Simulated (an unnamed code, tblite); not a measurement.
# PbSe₂ with GFN1-xTB from a Python script

These are simulated results from tblite 0.8.0, not measurements. The cell was built from a prototype and was relaxed with r2SCAN in plane waves (unnamed code). Not every such cell is a known phase. All runs are without spin polarisation.

It is tetragonal, P4_2/mnm (No. 136); conventional cell a = 6.623 Å, c = 4.236 Å, 30.97 Å³ an atom. Pb has 6 Se at 2.81–2.84 Å; Se has 3 Pb at 2.81–2.84 Å.

tblite solves periodic systems at the zone centre alone, so the script builds a cluster of 2×2×2 conventional cells (48 atoms), which folds in a coarse mesh of k points.

run.py reads:

```python
import json
from ase import Atoms
from ase.build import make_supercell
from ase.units import Bohr, GPa, Hartree
from tblite.interface import Calculator

atoms = Atoms(['Pb', 'Pb', 'Se', 'Se', 'Se', 'Se'],
              cell=[[6.62296282, 0.0, 0.0], [0.0, 6.62296282, 0.0], [0.0, 0.0, 4.23627055]],
              scaled_positions=[[0.0, 0.0, 0.0], [0.5, 0.5, 0.5], [0.30349648, 0.30349648, 0.0], [0.19650352, 0.80349648, 0.5], [0.80349648, 0.19650352, 0.5], [0.69650352, 0.69650352, 0.0]],
              pbc=True)
cluster = make_supercell(atoms, [[2, 0, 0], [0, 2, 0], [0, 0, 2]])
calc = Calculator('GFN1-xTB', cluster.numbers, cluster.positions / Bohr, lattice=cluster.cell[:] / Bohr, periodic=cluster.pbc)
calc.set('temperature', 0.02 / Hartree)
calc.set('max-iter', 150)
res = calc.singlepoint()
levels = res.get('orbital-energies') * Hartree
nv = round(res.get('orbital-occupations').sum() / 2)
cells = len(cluster) // len(atoms)
out = {'energy_per_cell': res.get('energy') * Hartree / cells, 'homo': levels[nv - 1], 'lumo': levels[nv],
       'stress': (-res.get('virial') * Hartree / cluster.get_volume() / GPa).tolist(), 'charges': res.get('charges')[:len(atoms)].tolist(), 'electrons': 2 * nv / cells}
json.dump(out, open('results.json', 'w'))
for key, value in out.items():
    print(key, value)
```

Command: `python run.py`.

Output:

```
------------------------------------------------------------
  cycle        total energy    energy error   density error
------------------------------------------------------------
      1     -130.9328464965  -1.3061616E+02   5.1087037E-01
      2     -134.0751520174  -3.1423055E+00   2.1119522E-01
      3     -134.7505341059  -6.7538209E-01   6.9254278E-02
      4     -134.7688920556  -1.8357950E-02   3.5476619E-02
      5     -134.7726231970  -3.7311414E-03   9.9519880E-03
      6     -134.7731135989  -4.9040186E-04   8.3530156E-03
      7     -134.7736094082  -4.9580937E-04   2.5562914E-03
      8     -134.7736348034  -2.5395217E-05   1.6506786E-03
      9     -134.7736479096  -1.3106156E-05   6.8137732E-04
     10     -134.7736541690  -6.2593976E-06   1.0393457E-04
     11     -134.7736542366  -6.7616327E-08   4.5109141E-05
     12     -134.7736542509  -1.4257807E-08   1.0041887E-05
------------------------------------------------------------

energy_per_cell -458.4222414668723
homo -9.79304007696523
lumo -9.793039588159727
stress [[-6.221431910455041, -1.2409354863466373e-06, 1.2665433042837883e-06], [-1.2409354863517247e-06, -6.221431910455029, 1.2665432984618909e-06], [1.2665433041700478e-06, 1.2665432984045118e-06, -3.2941582212613483]]
charges [0.40546970043069797, 0.4054615000726576, -0.20272558169859772, -0.20273572187421998, -0.20273572187515612, -0.20273371414840585]
electrons 32.0
```

The cycle table is in hartree for the whole cluster, and the lines after it are in eV (the energy for one cell). The printed stress is in GPa and positive in compression, and the pressure is its mean diagonal.

GFN1-xTB gives no gap at the points read. On the same cell, plane-wave PBE (unnamed code, 4×4×6 k points and the special points) gives no gap (an overlap of 0.09 eV at the points read) and r2SCAN no gap (an overlap of 0.07 eV at the points read); on shared hosts these took about 18 and 39 core-seconds on the 6-atom cell. Spin-orbit coupling, left out in all these runs, can cut or reorder the gap by tenths of an eV, up to about 1 eV with Pb or Bi.

The same script was run on cells scaled at fixed shape and fractional coordinates:

```tsv
volume (Å³/atom)	energy (meV/atom)	pressure (GPa, positive in compression)	gap (eV)
27.25	-53.2	1.44	0.01
29.11	-45.8	-2.48	0.00
30.97	0.0	-5.25	0.00
32.83	72.9	-7.22	0.00
34.69	165.3	-8.62	0.00
```

A Birch-Murnaghan fit puts the minimum at 27.86 Å³/atom, 10.0 % below the given cell, with a bulk modulus of 61.7 GPa at fixed shape.

xTB was fitted mostly to molecules, and a small cluster samples few k points, so gaps, pressures and kinks along a curve can be far from a solid's.

Spin-orbit coupling is left out; in compounds of Pb, Bi, Tl or Hg it can lower a gap by up to about 1 eV, split its edges or invert the bands.
